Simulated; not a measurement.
# k/cubic_perovskite: the cell at several levels of theory, part 3 of 3

The system is k/cubic_perovskite built on the cubic perovskite A host prototype, a generated structure that needn't be the ground state.

Plane waves. The steps go on from the part before.

### Step 4. PBEsol: cell and atoms

It starts from the cell of step 2.

File input.yaml:

```yaml
crystal:
  lattice:
    - [3.9786144177, 0.0, 0.0]
    - [0.0, 3.9786144177, 0.0]
    - [0.0, 0.0, 7.9548002454]
  atoms:
    - { symbol: Ba, position: [0.0, 0.0, 0.0] }
    - { symbol: Ti, position: [0.5, 0.5, 0.2548348115] }
    - { symbol: O, position: [0.0, 0.5, 0.257835179] }
    - { symbol: O, position: [0.5, 0.0, 0.257835179] }
    - { symbol: O, position: [0.5, 0.5, 0.0] }
    - { symbol: Sr, position: [0.0, 0.0, 0.5] }
    - { symbol: Ti, position: [0.5, 0.5, 0.7451651885] }
    - { symbol: O, position: [0.0, 0.5, 0.742164821] }
    - { symbol: O, position: [0.5, 0.0, 0.742164821] }
    - { symbol: O, position: [0.5, 0.5, 0.5] }
kpoints:
  mp_grid: { grid: [6, 6, 4] }
hamiltonian:
  xc: pbesol
scf:
  occupations: { method: fermi_dirac, width: 0.02 }
relax:
  f_tol: 0.005
  cell: {}
```

Command:

```console
$ dft run input.yaml --threads 2 --pin off --max-ram 29491MiB --backend cpu --events-out ev --progress --plain --runs-dir out
```

Output:

```text
Engine: dft, x86_64-unknown-linux-gnu
Pseudopotentials: kind: paw
Pseudopotential: Ba, paw, valence charge 10, recommended cutoff 420 eV (normal), Ba.paw
Pseudopotential: Ti, paw, valence charge 12, recommended cutoff 420 eV (normal), Ti.paw
Pseudopotential: O, paw, valence charge 6, recommended cutoff 420 eV (normal), O.paw
Pseudopotential: Sr, paw, valence charge 10, recommended cutoff 420 eV (normal), Sr.paw
Functional definition: PBEsol
  exchange = pbesol_x
  correlation = pbesol_c
Crystal: 10 atoms, lattice volume = 125.919 Å³
Basis set: ecut = 420 eV, 2459 PW (Γ), exchange–correlation on 54×54×108 points (8 copies of the dense FFT grid, shifted against one another)
Bands: 50, of which v1, the nominal top of the filled ones, is band 40 counted from 1 (39 counted from 0)
Symmetry: 16 space group operations
Space group: P4/mmm (ITA 123), of the structure as read, at distance tolerance 5.0e-5 Å
k-points: 30 of 144
Non-local potential: Ba, projectors of the file, l = 0: 3, l = 1: 2, l = 2: 2, l = 3: 2
Non-local potential: Ti, projectors of the file, l = 0: 3, l = 1: 2, l = 2: 3, l = 3: 1
Non-local potential: O, projectors of the file, l = 0: 2, l = 1: 2, l = 2: 1
Non-local potential: Sr, projectors of the file, l = 0: 3, l = 1: 2, l = 2: 2
PAW form: soft (Blöchl's): semilocal exchange-correlation on the pseudo side does not see the compensation charge
PAW frozen core: Ba, regenerated for the run's functional, and the local potential with it (the file was generated under x = pbe(κ = 0.804, μ = 0.2195149727645171), c = pbe(β = 0.06672455060314922))
PAW frozen core: Ti, regenerated for the run's functional, and the local potential with it (the file was generated under x = pbe(κ = 0.804, μ = 0.2195149727645171), c = pbe(β = 0.06672455060314922))
PAW frozen core: O, regenerated for the run's functional, and the local potential with it (the file was generated under x = pbe(κ = 0.804, μ = 0.2195149727645171), c = pbe(β = 0.06672455060314922))
PAW frozen core: Sr, regenerated for the run's functional, and the local potential with it (the file was generated under x = pbe(κ = 0.804, μ = 0.2195149727645171), c = pbe(β = 0.06672455060314922))
PAW one-centre angular grid: Ba, 194 points (default); XC on 64 Gauss nodes
PAW one-centre angular grid: Ti, 590 points (default); XC on 64 Gauss nodes
PAW one-centre angular grid: O, 110 points (default); XC on 64 Gauss nodes
PAW one-centre angular grid: Sr, 110 points (default); XC on 64 Gauss nodes
Initial density: superposition of atomic densities (neutral atoms: chi_scale 0, normalization atom), corrected by the library's trained network
Initial wavefunctions: pseudopotential atomic-orbital guess
Functional: x = pbesol(κ = 0.804, μ = 0.12345679012345678), c = pbesol(β = 0.046)
SCF iter   1: F=—  HF=-17684.681200 eV  |F-HF|=—  |Δ(HF+E_count)|=         —  Δρ=1.71e-2  dr2=3.21e-1  ethr=1.77e-3  ⟨swp⟩=7.7  Hψ=6792  notcnv=0  defer=4
preconditioner: auto → Resta (q_TF=auto, 2.530 Å⁻¹)  ε∞=5.9  [insulator: Δε(μ)=1.565 eV  Ē_g=11.824 eV  σ=0.020 eV  W_gap=1.00  n_scr=38 (ndim 8)  ℏωp=26.1 eV  f_vac=0.000  D(μ)=0.00/eV (n_scr^D=0)  ε∞_Penn≈5.9]
SCF iter   2: F=—  HF=-17684.618294 eV  |F-HF|=—  |Δ(HF+E_count)|=   6.29e-2  Δρ=4.26e-3  dr2=2.71e-2  ethr=4.01e-4  ⟨swp⟩=2.0  Hψ=2447  notcnv=0  defer=106
SCF iter   3: F=—  HF=-17684.614549 eV  |F-HF|=—  |Δ(HF+E_count)|=   3.75e-3  Δρ=1.35e-3  dr2=2.61e-3  ethr=3.39e-5  ⟨swp⟩=2.1  Hψ=2130  notcnv=0  defer=109
SCF iter   4: F=—  HF=-17684.614243 eV  |F-HF|=—  |Δ(HF+E_count)|=   3.06e-4  Δρ=1.29e-4  dr2=1.72e-5  ethr=3.26e-6  ⟨swp⟩=2.0  Hψ=2697  notcnv=0  defer=109
SCF iter   5: F=—  HF=-17684.613674 eV  |F-HF|=—  |Δ(HF+E_count)|=   5.68e-4  Δρ=3.97e-5  dr2=1.86e-6  ethr=2.16e-8  ⟨swp⟩=2.0  Hψ=2561  notcnv=0  defer=109
SCF iter   6: F=—  HF=-17684.613675 eV  |F-HF|=—  |Δ(HF+E_count)|=   7.30e-7  Δρ=1.29e-5  dr2=1.76e-7  ethr=2.33e-9  ⟨swp⟩=2.0  Hψ=2299  notcnv=0  defer=109
SCF iter   7: F=-17684.613675 eV  HF=-17684.613675 eV  |F-HF|=5.71e-10  |Δ(HF+E_count)|=   6.96e-8  Δρ=3.23e-6  dr2=1.43e-8  ethr=1.25e-10  ⟨swp⟩=4.9  Hψ=5738  notcnv=0
SCF 1 converged in 7 iterations: F = -17684.613675 eV  dr2 = 1.43e-8
relax step   1: F+E_penalty+E_count = -17684.61367499 eV  Δ(F+E_penalty+E_count) = +0.000e0 eV  max|allowed force component| = 2.287e-2 eV/Å  Δτ_max = 0.0000 Å  P = -6.082 GPa  Ω = 125.919 Å³  (7 SCF iters, dr2 threshold 1.00e-7 eV, accepted)
Crystal: 10 atoms, lattice volume = 121.405 Å³
Basis set: ecut = 420 eV, 2379 PW (Γ), exchange–correlation on 54×54×108 points (8 copies of the dense FFT grid, shifted against one another)
Initial density: handed on by an earlier stage of this run
Initial wavefunctions: those handed on with the density
iter 1 solved again at ethr=2.19e-5 eV; its pass at ethr=3.10e-3 eV (dr2=1.75e-2 eV) is discarded
SCF iter   1: F=—  HF=-17684.718796 eV  |F-HF|=—  |Δ(HF+E_count)|=         —  Δρ=4.31e-3  dr2=1.80e-2  ethr=2.19e-5  ⟨swp⟩=2.2  Hψ=7004  notcnv=0
preconditioner: auto → Resta (q_TF=auto, 2.545 Å⁻¹)  ε∞=5.8  [insulator: Δε(μ)=1.873 eV  Ē_g=12.154 eV  σ=0.020 eV  W_gap=1.00  n_scr=38 (ndim 8)  ℏωp=26.5 eV  f_vac=0.000  D(μ)=0.00/eV (n_scr^D=0)  ε∞_Penn≈5.8]
SCF iter   2: F=—  HF=-17684.715726 eV  |F-HF|=—  |Δ(HF+E_count)|=   3.07e-3  Δρ=1.42e-3  dr2=2.35e-3  ethr=2.19e-5  ⟨swp⟩=2.2  Hψ=2337  notcnv=0
SCF iter   3: F=—  HF=-17684.715519 eV  |F-HF|=—  |Δ(HF+E_count)|=   2.08e-4  Δρ=4.36e-4  dr2=2.70e-4  ethr=2.94e-6  ⟨swp⟩=2.2  Hψ=2165  notcnv=0
SCF iter   4: F=—  HF=-17684.714966 eV  |F-HF|=—  |Δ(HF+E_count)|=   5.52e-4  Δρ=7.79e-5  dr2=5.80e-6  ethr=3.38e-7  ⟨swp⟩=2.0  Hψ=2395  notcnv=0
iter 5 did not close the SCF: its close was put off for the readings that it lacked (scf_convergence_deferred on its scf_iter line)
SCF iter   5: F=-17684.714968 eV  HF=-17684.714968 eV  |F-HF|=2.69e-8  |Δ(HF+E_count)|=   2.02e-6  Δρ=1.35e-5  dr2=1.80e-7  ethr=7.25e-9  ⟨swp⟩=2.0  Hψ=2304  notcnv=0
SCF iter   6: F=-17684.714968 eV  HF=-17684.714968 eV  |F-HF|=2.72e-9  |Δ(HF+E_count)|=   7.24e-8  Δρ=4.29e-6  dr2=1.85e-8  ethr=2.25e-10  ⟨swp⟩=3.1  Hψ=6009  notcnv=0
SCF 2 converged in 6 iterations: F = -17684.714968 eV  dr2 = 1.85e-8
relax step   2: F+E_penalty+E_count = -17684.71496823 eV  Δ(F+E_penalty+E_count) = -1.013e-1 eV  max|allowed force component| = 3.095e-2 eV/Å  Δτ_max = 0.0055 Å  P = +0.302 GPa  Ω = 121.405 Å³  energy of the carried Pulay correction = +1.715e-2 eV  (6 SCF iters, dr2 threshold 1.00e-6 eV, accepted)
Crystal: 10 atoms, lattice volume = 121.604 Å³
iter 1 solved again at ethr=9.13e-8 eV; its pass at ethr=3.10e-3 eV (dr2=7.31e-5 eV) is discarded
SCF iter   1: F=—  HF=-17684.715140 eV  |F-HF|=—  |Δ(HF+E_count)|=         —  Δρ=3.21e-4  dr2=6.65e-5  ethr=9.13e-8  ⟨swp⟩=2.6  Hψ=6596  notcnv=0
preconditioner: auto → Resta (q_TF=auto, 2.544 Å⁻¹)  ε∞=5.8  [insulator: Δε(μ)=1.824 eV  Ē_g=12.118 eV  σ=0.020 eV  W_gap=1.00  n_scr=38 (ndim 8)  ℏωp=26.5 eV  f_vac=0.000  D(μ)=0.00/eV (n_scr^D=0)  ε∞_Penn≈5.8]
SCF iter   2: F=—  HF=-17684.714571 eV  |F-HF|=—  |Δ(HF+E_count)|=   5.69e-4  Δρ=1.46e-4  dr2=1.38e-5  ethr=8.31e-8  ⟨swp⟩=2.1  Hψ=2350  notcnv=0
SCF iter   3: F=—  HF=-17684.714571 eV  |F-HF|=—  |Δ(HF+E_count)|=   3.93e-7  Δρ=3.35e-5  dr2=1.15e-6  ethr=1.73e-8  ⟨swp⟩=2.7  Hψ=2595  notcnv=0
iter 4 did not close the SCF: its close was put off for the readings that it lacked (scf_convergence_deferred on its scf_iter line)
SCF iter   4: F=-17684.714571 eV  HF=-17684.714571 eV  |F-HF|=4.71e-9  |Δ(HF+E_count)|=   2.84e-8  Δρ=5.33e-6  dr2=3.55e-8  ethr=1.44e-9  ⟨swp⟩=2.0  Hψ=2363  notcnv=0
iter 5 did not close the SCF: its close was put off for the readings that it lacked (scf_convergence_deferred on its scf_iter line)
SCF iter   5: F=-17684.714571 eV  HF=-17684.714571 eV  |F-HF|=8.73e-11  |Δ(HF+E_count)|=   4.64e-9  Δρ=1.45e-6  dr2=1.85e-9  ethr=4.43e-11  ⟨swp⟩=2.1  Hψ=2250  notcnv=0
SCF iter   6: F=-17684.714571 eV  HF=-17684.714571 eV  |F-HF|=2.91e-11  |Δ(HF+E_count)|=  4.26e-10  Δρ=4.32e-7  dr2=1.82e-10  ethr=2.32e-12  ⟨swp⟩=2.0  Hψ=4494  notcnv=0
SCF 3 converged in 6 iterations: F = -17684.714571 eV  dr2 = 1.82e-10
relax step   3: F+E_penalty+E_count = -17684.71457059 eV  Δ(F+E_penalty+E_count) = +3.976e-4 eV  max|allowed force component| = 2.340e-2 eV/Å  Δτ_max = 0.0046 Å  P = -0.017 GPa  Ω = 121.604 Å³  energy of the carried Pulay correction = +1.638e-2 eV  (6 SCF iters, dr2 threshold 2.32e-7 eV, accepted)
[... 13 lines left out ...]
relax step   4: F+E_penalty+E_count = -17684.71461150 eV  Δ(F+E_penalty+E_count) = -4.091e-5 eV  max|allowed force component| = 6.838e-3 eV/Å  Δτ_max = 0.0008 Å  P = -0.005 GPa  Ω = 121.599 Å³  energy of the carried Pulay correction = +1.640e-2 eV  (6 SCF iters, dr2 threshold 3.42e-8 eV, accepted)
[... 11 lines left out ...]
relax step   5: F+E_penalty+E_count = -17684.71462306 eV  Δ(F+E_penalty+E_count) = -1.156e-5 eV  max|allowed force component| = 2.799e-3 eV/Å  Δτ_max = 0.0002 Å  P = -0.001 GPa  Ω = 121.596 Å³  energy of the carried Pulay correction = +1.641e-2 eV  (6 SCF iters, dr2 threshold 2.92e-9 eV, accepted)
[... 9 lines left out ...]
relax step   6: F+E_penalty+E_count = -17684.70110470 eV  Δ(F+E_penalty+E_count) = +1.352e-2 eV  max|allowed force component| = 2.864e-3 eV/Å  Δτ_max = 0.0000 Å  P = -0.204 GPa  Ω = 121.596 Å³  stress off target by 2.11e-1 GPa  SCF on the basis re-selected at this cell (its energy is not comparable with the rows above)  (6 SCF iters)
[... 13 lines left out ...]
relax step   7: F+E_penalty+E_count = -17684.70171271 eV  Δ(F+E_penalty+E_count) = -6.080e-4 eV  max|allowed force component| = 5.514e-4 eV/Å  Δτ_max = 0.0002 Å  P = +0.003 GPa  Ω = 121.461 Å³  energy of the carried Pulay correction = +5.228e-4 eV  (6 SCF iters, dr2 threshold 1.11e-7 eV, accepted)
iter 1 solved again at ethr=5.38e-7 eV; its pass at ethr=3.10e-3 eV (dr2=4.30e-4 eV) is discarded
SCF iter   1: F=—  HF=-17684.701864 eV  |F-HF|=—  |Δ(HF+E_count)|=         —  Δρ=1.49e-5  dr2=1.01e-7  ethr=5.38e-7  ⟨swp⟩=4.0  Hψ=11357  notcnv=0
eigensolver tolerance schedule: the retry pair's looser diagonalisation over-reported the residual by 4238.91 of it (diagonalisation noise at 2.78 of the residual, at the tolerance the schedule requests for it); recorded, not acted on — ethr = c·dr2/N_el stays at c = 1.0e-1
preconditioner: auto → Resta (q_TF=auto, 2.545 Å⁻¹)  ε∞=5.8  [insulator: Δε(μ)=1.829 eV  Ē_g=12.127 eV  σ=0.020 eV  W_gap=1.00  n_scr=38 (ndim 8)  ℏωp=26.5 eV  f_vac=0.000  D(μ)=0.00/eV (n_scr^D=0)  ε∞_Penn≈5.8]
SCF iter   2: F=—  HF=-17684.701320 eV  |F-HF|=—  |Δ(HF+E_count)|=   5.44e-4  Δρ=7.69e-6  dr2=2.76e-8  ethr=1.27e-10  ⟨swp⟩=3.7  Hψ=4033  notcnv=0
SCF iter   3: F=—  HF=-17684.701320 eV  |F-HF|=—  |Δ(HF+E_count)|=   1.86e-9  Δρ=4.98e-6  dr2=1.08e-8  ethr=3.44e-11  ⟨swp⟩=1.1  Hψ=1507  notcnv=0
SCF iter   4: F=—  HF=-17684.701320 eV  |F-HF|=—  |Δ(HF+E_count)|=   2.74e-9  Δρ=9.49e-7  dr2=5.72e-10  ethr=1.34e-11  ⟨swp⟩=2.5  Hψ=2374  notcnv=0
iter 5 did not close the SCF: its close was put off for the readings that it lacked (scf_convergence_deferred on its scf_iter line)
SCF iter   5: F=-17684.701320 eV  HF=-17684.701320 eV  |F-HF|=3.64e-11  |Δ(HF+E_count)|=  7.28e-11  Δρ=2.50e-7  dr2=6.36e-11  ethr=1.00e-12  ⟨swp⟩=1.6  Hψ=1606  notcnv=0
SCF iter   6: F=-17684.701320 eV  HF=-17684.701320 eV  |F-HF|=7.28e-12  |Δ(HF+E_count)|=  3.64e-12  Δρ=1.30e-7  dr2=1.23e-11  ethr=1.00e-12  ⟨swp⟩=3.7  Hψ=5604  notcnv=0
SCF 8 converged in 6 iterations: F = -17684.701320 eV  dr2 = 1.23e-11
relax step   8: F+E_penalty+E_count = -17684.70132017 eV  Δ(F+E_penalty+E_count) = +3.925e-4 eV  max|allowed force component| = 5.586e-4 eV/Å  Δτ_max = 0.0000 Å  P = -0.001 GPa  Ω = 121.461 Å³  stress off target by 4.13e-3 GPa  SCF on the basis re-selected at this cell (its energy is not comparable with the rows above)  (6 SCF iters)
basis re-selected at this cell: Δ(F+E_penalty+E_count) = +3.925e-4 eV, ΔP = -0.004 GPa vs the last step (what re-selecting the basis moved, of the pressure what is left beyond the Pulay correction that the steps carried, after the strain that the cell walked since its last selection, with what the two solves' SCF thresholds leave and, on support functions, any second-order correction that the steps lacked; it is no measure of the basis error at this ecutwfc). This SCF's stress stands 4.13e-3 GPa from its target on what of the cell is left free (relax.cell.stress_tol is 5.00e-2 GPa) and its largest allowed force component is 5.59e-4 eV/Å (relax.f_tol is 5.00e-3 eV/Å): within both
SCF converged after 6 iterations
Free energy (F): -17684.701320 eV
Harris-Foulkes:  -17684.701320 eV  (|F-HF|=7.28e-12)
Internal energy: -17684.701320 eV  (E = F + TS)
E sigma→0 (E₀):  -17684.701320 eV
Fermi energy:    11.190065 eV
--- Per-component energies (eV) ---
  E_band       = -330.735978
  E_kinetic    = 2015.460920
  E_local      = -4442.165275  (includes V_loc(G=0)·N_el)
  E_nonlocal   = 558.473811
  E_hartree    = 1637.408407
  E_xc         = -977.818464
  E_vxc        = -1112.850799  (∫ρ·V_xc dr)
  E_paw        = -10738.061808  (= ΣΔE_a)
  E_vpaw       = -624.486179  (= ΣTr[D̂ρ^β])
  E_aug_tail   = 0.014838  (compensation charges beyond the density's cutoff)
  E_ewald      = -5738.790026
  E_core_change = 0.776277  (= ΣΔE_core)
  E_smearing   = -0.000000  (= −TS)
  E_closure    = -0.000000  (closes the sum)
  Σ components = -17684.701320   (vs F -17684.701320, Δ=0.00e0)
--- Forces (eV/Å), atoms counted from 1 ---
  atom   1  Ba     0.00000000     0.00000000     0.00000000
  atom   2  Ti     0.00000000     0.00000000     0.00054394
  atom   3  O      0.00000000     0.00000000    -0.00055856
  atom   4  O     -0.00000000     0.00000000    -0.00055856
  atom   5  O      0.00000000     0.00000000     0.00000000
  atom   6  Sr     0.00000000    -0.00000000     0.00000000
  atom   7  Ti     0.00000000     0.00000000    -0.00054394
  atom   8  O     -0.00000000     0.00000000     0.00055856
  atom   9  O     -0.00000000     0.00000000     0.00055856
  atom  10  O      0.00000000     0.00000000     0.00000000
  max |Σ_I F_I| component: 3.47e-18 eV/Å
--- Stress (GPa, compression-positive) ---
        0.000730       0.000000       0.000000
        0.000000       0.000730       0.000000
        0.000000       0.000000      -0.004129
  P = ⅓ Tr σ = -0.0009 GPa (-0.009 kbar)
--- Relaxed structure (6 steps of the walk, 6 accepted, 2 SCFs on fresh bases) ---
  F+E_penalty+E_count = -17684.70132017 eV   max|allowed force component| = 5.586e-4 eV/Å   (the final SCF, on the basis selected at the relaxed cell)
  cell:  # Å, volume = 121.4609 Å³
    - [3.9313897192671377, -1.9109589438439287e-35, 0.0]
    - [-1.9109589438439287e-35, 3.9313897192671377, 0.0]
    - [0.0, 0.0, 7.858584103583559]
  atoms:
    - { symbol: Ba, position: [2.732055716104659e-36, -7.409966190105423e-37, 1.1755472732448554e-20] }
    - { symbol: Ti, position: [0.5, 0.5, 0.2545054266309782] }
    - { symbol: O, position: [5.237498829824514e-36, 0.5, 0.2576406418718206] }
    - { symbol: O, position: [0.5, 5.5462474210789075e-36, 0.2576406418718206] }
    - { symbol: O, position: [0.5, 0.5, 1.1755472732448554e-20] }
    - { symbol: Sr, position: [5.024772527716224e-36, -6.602788054883413e-36, 0.5] }
    - { symbol: Ti, position: [0.5, 0.5, 0.7454945733690217] }
    - { symbol: O, position: [5.0956812950856536e-36, 0.5, 0.7423593581281794] }
    - { symbol: O, position: [0.5, 5.5462474210789075e-36, 0.7423593581281794] }
    - { symbol: O, position: [0.5, 0.5, 0.5] }
```

Run time: 29 s. Hardware: 2 threads of AMD EPYC 7R13 (Zen 3), shared host; peak memory 0.68 GiB.

Step by step:

```csv
step,energy change (meV/atom),largest force (eV/Å),pressure (GPa),volume (Å³/atom)
1,0.0,0.0229,-6.08,12.592
2,-10.1,0.0309,0.30,12.140
3,-10.1,0.0234,-0.02,12.160
4,-10.1,0.0068,-0.01,12.160
5,-10.1,0.0028,0.00,12.160
6,-8.7,0.0029,-0.20,12.160
7,-8.8,0.0006,0.00,12.146
8,-8.8,0.0006,0.00,12.146
```

Step 6 solves the same cell on a plane-wave basis chosen anew, so the energy can jump there without a move.

The table lists every geometry solved, with passes on a fresh basis, whose energies don't compare exactly with the rows above.

|  | before | after | change |
| --- | --- | --- | --- |
| a (Å) | 3.979 | 3.931 | -1.19 % |
| c (Å) | 7.955 | 7.859 | -1.21 % |
| volume (Å³/atom) | 12.592 | 12.146 | -3.54 % |
| shortest distance (Å) | 1.950 | 1.929 | -1.08 % |
| space group | P4/mmm | P4/mmm | same |

### Step 5. The cells side by side

What follows sums up all 3 parts.

| level | a (Å) | c (Å) | volume (Å³/atom) | space group | SCF geometries |
| --- | --- | --- | --- | --- | --- |
| PBE | 3.979 | 7.955 | 12.592 | P4/mmm | 8 |
| r2SCAN | 3.951 | 7.899 | 12.333 | P4/mmm | 6 |
| PBEsol | 3.931 | 7.859 | 12.146 | P4/mmm | 8 |

What this shows: The first relaxation changed the volume by -3.0 % from the start. The volume runs from PBEsol (least) to PBE (most), a spread of 3.7 %, or 1.2 % in length if all axes shared it alike.
